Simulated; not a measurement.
# CAgFO: the cost of one run

Program: an electronic-structure code. Level of theory: DFT PBE0, Gaussian basis def2-TZVPP, and further levels as typed in the inputs. These are calculated values, not measurements.

1 further run of the same task is left out (it didn't finish). Runs told in other sessions of the task aren't counted.

**1. The structure to begin with**

Bond lengths: O1–C2 1.123 Å, C2–Ag3 1.941 Å, Ag3–F4 1.929 Å. Angles: O1–C2–Ag3 180.0°, C2–Ag3–F4 180.0°.

Structure file:

```xyz
4

O     0.0000    0.0000    0.0297
C     0.0000    0.0000    1.1528
Ag    0.0000    0.0000    3.0940
F     0.0000    0.0000    5.0234
```

**2. Harmonic vibrations: CAgFO**

It takes the final geometry of an earlier run.

input.yaml

```yaml
crystal:
  periodic: [false, false, false]
  atoms:
    - { symbol: O, position_ang: [0.0, 0.0, 0.02974691] }
    - { symbol: C, position_ang: [0.0, 0.0, 1.15283625] }
    - { symbol: Ag, position_ang: [0.0, 0.0, 3.09400382] }
    - { symbol: F, position_ang: [0.0, 0.0, 5.02341302] }
basis:
  gaussian: { orbitals: def2-TZVPP }
hamiltonian:
  xc: pbe0
phonons: {}
```

Launch:

```bash
dft run input.yaml --threads 8 --pin off --max-ram 14336MiB --backend cpu --events-out ev --progress --plain --runs-dir out
```

**Question.** How long does this run take on 8 threads of Intel Xeon Platinum 8488C (Sapphire Rapids), shared host, and how much memory does it need?

About 11 s, with a peak of 0.32 GiB.
